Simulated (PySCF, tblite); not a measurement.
# C6H11BCl2Si: geometry, infrared bands and NMR shifts

What infrared bands and NMR shifts should C6H11BCl2Si (`C=C(C)[C@@H]1C[SiH2][C@H]1B(Cl)Cl`) show?

The runs use tblite 0.8.0 and PySCF 2.14.0, with density-fitted response routines of our own; the level of theory stands in each step. All values are computed, except where a source is named. Atoms count from 0, in the outputs and in this text.

### 1 The starting structure

21 atoms, charge 0, multiplicity 1; geometry from: force field or distance geometry start.

Bonds of the start (Å): C0–C1 1.33, C1–C2 1.51, C1–C3 1.53, C3–C4 1.53, C4–Si5 1.87, Si5–C6 1.86, C6–B7 1.61, B7–Cl8 1.85, B7–Cl9 1.84, C6–C3 1.54, C0–H10 1.10, C0–H11 1.08, C2–H12 1.13, C2–H13 1.10, C2–H14 1.10, C3–H15 1.13, C4–H16 1.11, C4–H17 1.10, Si5–H18 1.48, Si5–H19 1.46, C6–H20 1.10.

### 2 Geometry optimisation with GFN2-xTB

Job settings and geometry (Å):

```
{"job": {"kind": "relax", "xc": "GFN2-xTB", "basis": "xTB"}, "charge": 0, "multiplicity": 1}
C     -1.993800     0.051500    -0.877600
C     -1.306200    -0.473200     0.130100
C     -1.917600    -1.588600     0.949700
C      0.100700     0.017000     0.476700
C      0.187500     1.526200     0.732700
Si     1.408600     1.779900    -0.656200
C      1.088200    -0.048700    -0.707000
B      2.414200    -0.911100    -0.424300
Cl     2.905100    -2.227600    -1.628700
Cl     3.415600    -0.676300     1.104700
H     -3.003100    -0.306500    -1.113100
H     -1.595900     0.849300    -1.485500
H     -2.868200    -1.220100     1.430400
H     -1.242800    -1.943500     1.744500
H     -2.167700    -2.435300     0.285500
H      0.491100    -0.522500     1.392500
H     -0.757700     2.081400     0.545800
H      0.635900     1.764600     1.712100
H      2.752200     2.142000    -0.156400
H      0.837100     2.491700    -1.796000
H      0.607900    -0.333100    -1.660400
```

On the command line:

```console
$ OMP_NUM_THREADS=1 python probes_run.py task.json out
```

The driver reads the jobs from task.json and runs them one after another.

What it wrote:

```text
step      E/eV     max force
  0    -830.39700    2.896
  1    -830.68218    1.552
  2    -830.84792    0.880
  3    -830.90708    0.803
  4    -830.93863    0.524
  5    -830.96272    0.400
  6    -830.97772    0.305
  7    -830.99073    0.291
  8    -831.00021    0.301
  9    -831.00812    0.273
 10    -831.01405    0.215
 11    -831.01786    0.174
 12    -831.02055    0.139
 13    -831.02293    0.126
 14    -831.02498    0.110
 15    -831.02662    0.105
 16    -831.02791    0.083
 17    -831.02904    0.092
 18    -831.03030    0.102
 19    -831.03186    0.096
 20    -831.03364    0.096
 21    -831.03542    0.101
 22    -831.03713    0.112
 23    -831.03909    0.131
 24    -831.04175    0.166
 25    -831.04512    0.156
 26    -831.04853    0.158
 27    -831.05131    0.118
 28    -831.05355    0.120
 29    -831.05589    0.134
 30    -831.05843    0.125
 31    -831.06070    0.106
 32    -831.06265    0.100
 33    -831.06481    0.146
 34    -831.06753    0.151
 35    -831.07047    0.131
 36    -831.07108    0.241
 37    -831.07453    0.105
 38    -831.07584    0.083
 39    -831.07831    0.087
 40    -831.07943    0.073
 41    -831.08076    0.075
 42    -831.08165    0.073
 43    -831.08258    0.070
 44    -831.08338    0.062
 45    -831.08388    0.040
 46    -831.08411    0.035
 47    -831.08427    0.030
 48    -831.08449    0.037
 49    -831.08476    0.041
 50    -831.08503    0.042
 51    -831.08528    0.036
 52    -831.08550    0.039
 53    -831.08570    0.035
 54    -831.08587    0.033
 55    -831.08600    0.023
 56    -831.08613    0.029
 57    -831.08628    0.028
 58    -831.08645    0.032
 59    -831.08663    0.028
 60    -831.08681    0.032
 61    -831.08702    0.038
 62    -831.08724    0.036
 63    -831.08742    0.030
 64    -831.08754    0.024
 65    -831.08765    0.026
 66    -831.08777    0.030
 67    -831.08789    0.039
 68    -831.08800    0.030
 69    -831.08809    0.017
 70    -831.08818    0.021
 71    -831.08829    0.036
 72    -831.08844    0.050
 73    -831.08865    0.050
 74    -831.08890    0.040
 75    -831.08918    0.044
 76    -831.08949    0.039
 77    -831.08986    0.054
 78    -831.09037    0.057
 79    -831.09110    0.061
 80    -831.09202    0.067
 81    -831.09251    0.143
 82    -831.09417    0.134
 83    -831.09576    0.121
 84    -831.09894    0.233
 85    -831.09942    0.170
 86    -831.10284    0.096
 87    -831.10524    0.211
 88    -831.10814    0.162
 89    -831.11521    0.210
 90    -831.11891    0.111
 91    -831.12006    0.311
 92    -831.12387    0.099
 93    -831.12607    0.096
 94    -831.13046    0.144
 95    -831.13253    0.161
 96    -831.13537    0.134
 97    -831.13720    0.133
 98    -831.13906    0.075
 99    -831.13996    0.148
100    -831.14133    0.055
101    -831.14236    0.062
102    -831.14396    0.079
103    -831.14533    0.086
104    -831.14713    0.078
105    -831.14858    0.075
106    -831.14974    0.070
107    -831.15049    0.049
108    -831.15110    0.085
109    -831.15160    0.051
110    -831.15207    0.050
111    -831.15246    0.040
112    -831.15269    0.038
113    -831.15300    0.032
114    -831.15325    0.043
115    -831.15348    0.034
116    -831.15375    0.034
117    -831.15400    0.028
118    -831.15415    0.023
119    -831.15424    0.017
120    -831.15430    0.017
121    -831.15436    0.015
122    -831.15440    0.015
123    -831.15444    0.013
124    -831.15447    0.015
125    -831.15451    0.014
126    -831.15455    0.014
127    -831.15459    0.018
128    -831.15464    0.016
129    -831.15467    0.010
130    -831.15470    0.010
131    -831.15472    0.010
```

Step by step: (not every step is listed)

| step | energy from step 0 (eV) | largest force (eV/Å) |
| --- | --- | --- |
| 0 | 0.0000 | 2.8961 |
| 1 | -0.2852 | 1.5522 |
| 2 | -0.4509 | 0.8797 |
| 3 | -0.5101 | 0.8034 |
| 4 | -0.5416 | 0.5244 |
| 5 | -0.5657 | 0.3995 |
| 6 | -0.5807 | 0.3046 |
| 7 | -0.5937 | 0.2915 |
| 8 | -0.6032 | 0.3015 |
| 19 | -0.6349 | 0.0957 |
| 30 | -0.6614 | 0.1247 |
| 41 | -0.6838 | 0.0749 |
| 52 | -0.6885 | 0.0386 |
| 63 | -0.6904 | 0.0301 |
| 74 | -0.6919 | 0.0402 |
| 85 | -0.7024 | 0.1703 |
| 96 | -0.7384 | 0.1340 |
| 107 | -0.7535 | 0.0486 |
| 118 | -0.7571 | 0.0226 |
| 126 | -0.7575 | 0.0141 |
| 127 | -0.7576 | 0.0185 |
| 128 | -0.7576 | 0.0161 |
| 129 | -0.7577 | 0.0105 |
| 130 | -0.7577 | 0.0101 |
| 131 | -0.7577 | 0.0095 |

Close pairs (by a distance rule), those that changed most:

| bond | before (Å) | after (Å) | change (Å) |
| --- | --- | --- | --- |
| B7–Cl8 | 1.851 | 1.737 | -0.114 |
| B7–Cl9 | 1.843 | 1.732 | -0.111 |
| Si5–C6 | 1.857 | 1.949 | +0.092 |
| C6–B7 | 1.607 | 1.540 | -0.067 |
| C3–H15 | 1.132 | 1.091 | -0.041 |
| C2–H12 | 1.127 | 1.090 | -0.038 |
| C4–Si5 | 1.867 | 1.903 | +0.036 |
| C1–C3 | 1.530 | 1.503 | -0.026 |

The next job starts from the end point, and lists it.

### 3 Vibrational analysis with GFN2-xTB

Job settings and geometry (Å):

```
{"job": {"kind": "ir", "xc": "GFN2-xTB", "basis": "xTB"}, "charge": 0, "multiplicity": 1}
C     -2.058991     0.012680    -0.854706
C     -1.324167    -0.454921     0.143212
C     -1.751363    -1.630206     0.967602
C      0.015382     0.129964     0.494413
C      0.060618     1.677958     0.587737
Si     1.512291     1.782184    -0.638525
C      1.073216    -0.116547    -0.621250
B      2.277532    -1.036279    -0.349420
Cl     3.256429    -1.623460    -1.658163
Cl     2.794263    -1.422201     1.257757
H     -3.009987    -0.422506    -1.109806
H     -1.743443     0.846850    -1.458932
H     -1.833591    -1.345325     2.016000
H     -1.006209    -2.422325     0.896755
H     -2.710043    -2.018658     0.634463
H      0.363429    -0.307608     1.431292
H     -0.868914     2.138557     0.260740
H      0.252434     2.031000     1.598943
H      2.814855     2.147277    -0.085788
H      1.295339     2.400212    -1.945934
H      0.582000    -0.349703    -1.566860
```

What it wrote:

```text
mode    cm-1     km/mol
  1       7.3      0.45
  2      31.2      0.19
  3      38.0      0.61
  4      87.8      0.11
  5     110.8      0.77
  6     155.8      0.09
  7     167.2      1.98
  8     250.7      4.95
  9     262.3      0.44
 10     313.8      3.12
 11     334.9      1.11
 12     416.8      5.44
 13     434.0     15.75
 14     447.7      3.82
 15     468.1      7.25
 16     517.5      3.69
 17     527.3     15.29
 18     592.5     62.41
 19     620.8    178.71
 20     691.5    174.83
 21     715.9     32.46
 22     721.1     21.53
 23     730.6     39.84
 24     763.2    150.19
 25     798.9    146.51
 26     874.6     38.98
 27     896.8     24.97
 28     956.8     33.61
 29     984.0    124.53
 30    1002.6     11.97
 31    1030.5     21.07
 32    1042.3      2.54
 33    1064.5     16.25
 34    1091.2      1.19
 35    1109.3    151.53
 36    1184.7     35.86
 37    1199.6     39.80
 38    1230.4     27.47
 39    1282.0     23.15
 40    1344.3      3.00
 41    1396.8      5.74
 42    1419.0      3.14
 43    1463.0      4.91
 44    1479.1      4.82
 45    1485.8      4.41
 46    1721.2     16.91
 47    2271.3    380.09
 48    2285.7    176.48
 49    2965.1      9.32
 50    2975.3     20.38
 51    3001.1     24.95
 52    3004.7     26.73
 53    3015.1     28.59
 54    3017.0      9.44
 55    3046.3     34.00
 56    3102.2     19.48
 57    3125.4     57.91
```

Which atoms move in the most intense modes:

| cm⁻¹ | km/mol | atoms |
| --- | --- | --- |
| 621 | 178.7 | H18 47 %, H19 35 % |
| 692 | 174.8 | C6 40 %, Si5 22 % |
| 763 | 150.2 | H18 43 %, H19 41 % |
| 799 | 146.5 | C4 33 %, Si5 21 % |
| 984 | 124.5 | C6 23 %, C3 22 %, H20 16 %, B7 10 % |
| 1109 | 151.5 | B7 34 %, H20 27 %, C6 23 % |
| 2271 | 380.1 | H19 85 %, H18 11 % |
| 2286 | 176.5 | H18 86 %, H19 11 % |

### 4 NMR shieldings: PBE0/pcSseg-1

Same as in step 3 but for these lines:

```diff
@@ -1,2 +1,2 @@
-{"job": {"kind": "ir", "xc": "GFN2-xTB", "basis": "xTB"}, "charge": 0, "multiplicity": 1}
+{"job": {"kind": "nmr", "xc": "PBE0", "basis": "pcSseg-1"}, "charge": 0, "multiplicity": 1}
 C     -2.058991     0.012680    -0.854706
```

Level: GIAO PBE0/pcSseg-1 NMR shielding, non-relativistic, gas phase.

What it wrote:

```text
coarse grid: 19296 points
cycle   1  E = -1469.0999977328  dE =  1.241e+00  |g| = 5.164e-01  |ddm| = 4.228e+00
cycle   2  E = -1469.0808695381  dE =  1.913e-02  |g| = 5.888e-01  |ddm| = 1.085e+00
cycle   3  E = -1469.1715818647  dE = -9.071e-02  |g| = 6.870e-02  |ddm| = 6.572e-01
cycle   4  E = -1469.1726103376  dE = -1.028e-03  |g| = 3.190e-02  |ddm| = 1.187e-01
cycle   5  E = -1469.1728428402  dE = -2.325e-04  |g| = 8.856e-03  |ddm| = 3.728e-02
cycle   6  E = -1469.1728603996  dE = -1.756e-05  |g| = 3.522e-03  |ddm| = 1.192e-02
cycle   7  E = -1469.1728634013  dE = -3.002e-06  |g| = 9.469e-04  |ddm| = 4.053e-03
final grid: 172968 points
cycle   8  E = -1469.2297485445  dE = -6.601e-05  |g| = 9.280e-03  |ddm| = 4.676e-02
cycle   9  E = -1469.2297345762  dE =  1.397e-05  |g| = 1.146e-02  |ddm| = 2.193e-02
cycle  10  E = -1469.2297697126  dE = -3.514e-05  |g| = 2.039e-03  |ddm| = 1.401e-02
cycle  11  E = -1469.2297706687  dE = -9.561e-07  |g| = 5.130e-04  |ddm| = 2.308e-03
cycle  12  E = -1469.2297707306  dE = -6.190e-08  |g| = 1.255e-04  |ddm| = 5.087e-04
cycle  13  E = -1469.2297707341  dE = -3.489e-09  |g| = 4.269e-05  |ddm| = 1.614e-04
cycle  14  E = -1469.2297707345  dE = -4.538e-10  |g| = 8.031e-06  |ddm| = 4.810e-05
converged SCF energy = -1469.2297707345

GIAO shielding tensors (ppm)
atom      isotropic    diamagn.    paramagn.     s11        s22        s33       span
  0 C       70.852     255.045    -184.193    -37.744     92.854    157.445    195.189
  1 C       16.294     261.239    -244.945   -112.177      6.440    154.620    266.797
  2 C      158.882     245.765     -86.883    136.733    154.248    185.666     48.933
  3 C      144.473     249.760    -105.287    132.679    143.213    157.526     24.847
  4 C      169.342     252.518     -83.175    146.197    160.329    201.501     55.304
  5 Si     382.214     880.950    -498.736    334.604    387.901    424.136     89.532
  6 C      138.102     258.004    -119.902    111.586    125.720    176.999     65.412
  7 B       41.776     189.577    -147.800     -9.014     49.376     84.965     93.979
  8 Cl     720.575    1146.595    -426.019    484.902    794.642    882.182    397.281
  9 Cl     719.291    1148.524    -429.233    460.597    761.454    935.822    475.224
 10 H       26.336      31.167      -4.831     24.023     25.071     29.914      5.891
 11 H       26.311      34.085      -7.774     22.695     24.910     31.328      8.633
 12 H       29.685      29.166       0.519     25.873     28.328     34.853      8.980
 13 H       29.750      29.906      -0.155     25.312     30.315     33.623      8.310
 14 H       29.911      29.112       0.799     25.523     28.261     35.949     10.427
 15 H       28.370      35.861      -7.491     25.208     29.118     30.783      5.574
 16 H       30.012      32.535      -2.524     26.579     28.587     34.868      8.289
 17 H       29.779      31.304      -1.525     25.869     27.162     36.306     10.437
 18 H       27.106      29.241      -2.135     24.183     26.009     31.125      6.942
 19 H       26.670      29.515      -2.845     23.949     24.126     31.934      7.985
 20 H       29.025      34.214      -5.189     25.463     29.845     31.765      6.301
```

It took 2.8 min on 1 thread of Intel Xeon at 2.50GHz, shared host; peak memory 1.1 GiB.

Shifts follow as δ = σ(reference) − σ, with reference shieldings (ppm) from runs at the same level and on the same kind of geometry: 1H TMS 31.72, 13C TMS 186.9, 29Si TMS 349.2, 11B BF3·OEt2 100.1, 35Cl HCl 950. The references are single molecules in the gas phase. Atoms listed in one row are averaged.

| atoms | environment | σ (ppm) | δ (ppm) | δ scaled to CDCl3 |
| --- | --- | --- | --- | --- |
| C1 | fully substituted alkene carbon | 16.3 | 170.6 | 164.6 |
| C0 | terminal =CH2 carbon | 70.9 | 116.1 | 111.4 |
| C6 | sp3 CH bonded to B and Si | 138.1 | 48.8 | 45.7 |
| C3 | allylic sp3 CH | 144.5 | 42.5 | 39.5 |
| C2 | allylic methyl carbon | 158.9 | 28.0 | 25.5 |
| C4 | sp3 CH2 bonded to Si | 169.3 | 17.6 | 15.2 |
| H11 | hydrogen on a terminal =CH2 carbon | 26.31 | 5.41 | 5.20 |
| H10 | hydrogen on a terminal =CH2 carbon | 26.34 | 5.38 | 5.18 |
| H19 | hydrogen on a silicon bonded to 2 C, in a 4-membered ring | 26.67 | 5.05 | – |
| H18 | hydrogen on a silicon bonded to 2 C, in a 4-membered ring | 27.11 | 4.61 | – |
| H15 | hydrogen on an allylic sp3 CH | 28.37 | 3.35 | 3.26 |
| H20 | hydrogen on an sp3 CH bonded to B and Si | 29.02 | 2.69 | 2.64 |
| H17 | hydrogen on an sp3 CH2 bonded to Si | 29.78 | 1.94 | 1.93 |
| H12, H13, H14 | hydrogen on an allylic methyl carbon | 29.78 | 1.94 | 1.93 |
| H16 | hydrogen on an sp3 CH2 bonded to Si | 30.01 | 1.71 | 1.71 |
| Si5 | silicon bonded to 2 C, 2 H, in a 4-membered ring | 382.2 | -33.1 | – |
| B7 | boron bonded to C, 2 Cl | 41.8 | 58.3 | – |
| Cl8, Cl9 | chlorine bonded to B | 720 | 230 | – |

The scaled column applies a straight-line fit of computed shieldings to shifts measured in CDCl3, with any fitted terms for Cl, Br or S neighbours (root-mean-square error 0.16 ppm for H, 1.9 ppm for C).

The run also stored atomic charges by several schemes (e):

| atoms | Mulliken | IAO | Hirshfeld | ESP fit |
| --- | --- | --- | --- | --- |
| C0 | -0.07 | -0.35 | -0.12 | -0.66 |
| C1 | -0.35 | 0.04 | 0.02 | 0.38 |
| C2 | -0.14 | -0.42 | -0.12 | -0.67 |
| C3 | -0.24 | -0.10 | -0.02 | 0.10 |
| C4 | -0.40 | -0.54 | -0.16 | -0.42 |
| Si5 | 0.65 | 0.77 | 0.36 | 0.45 |
| C6 | -0.60 | -0.51 | -0.19 | -0.22 |
| B7 | 0.49 | 0.12 | 0.14 | 0.14 |
| Cl8, Cl9 | -0.20 | -0.06 | -0.07 | -0.12 |

Mayer bond orders: C0–C1 1.99, C1–C2 1.07, C1–C3 0.96, C3–C4 0.98, C4–Si5 0.95, Si5–C6 0.82, C6–B7 1.07, B7–Cl8 1.13, B7–Cl9 1.14, C6–C3 0.94.

Ring of atoms C3, C4, Si5, C6: NICS(0) 0.3, NICS(1) -0.1, NICS(1)zz 5.3 ppm.

### 5 Outcome

| quantity | value |
| --- | --- |
| strongest single infrared mode (GFN2-xTB) | 2271 cm⁻¹, 380 km/mol |
| zero-point energy (GFN2-xTB) | 96.2 kcal/mol |
| 13C shifts against TMS (PBE0/pcSseg-1) | 170.6, 116.1, 48.8, 42.5, 28.0, 17.6 ppm |
| 1H shifts against TMS (PBE0/pcSseg-1, means over atoms taken as alike) | 5.41, 5.38, 5.05, 4.61, 3.35, 2.69, 1.94, 1.94, 1.71 ppm |
| 29Si shifts against TMS (PBE0/pcSseg-1) | -33.1 ppm |
| 11B shifts against BF3·OEt2 (PBE0/pcSseg-1) | 58.3 ppm |
| 35Cl shifts against HCl (PBE0/pcSseg-1, means over atoms taken as alike) | 230 ppm |

Over 131 steps the energy fell by 0.758 eV; of the bonded pairs, B7–Cl8 changed most, 1.851 to 1.737 Å. No mode is imaginary among the 57: a minimum at this level. The strongest single mode, at 2271 cm⁻¹, moves mainly H19. GFN2-xTB is a fitted tight-binding method: band positions and strengths are rough. Its intensities can rank the bands wrongly. At PBE0/pcSseg-1: Shielding is most anisotropic at Cl8, Cl9 (span 436 ppm, paramagnetic term -428 ppm).
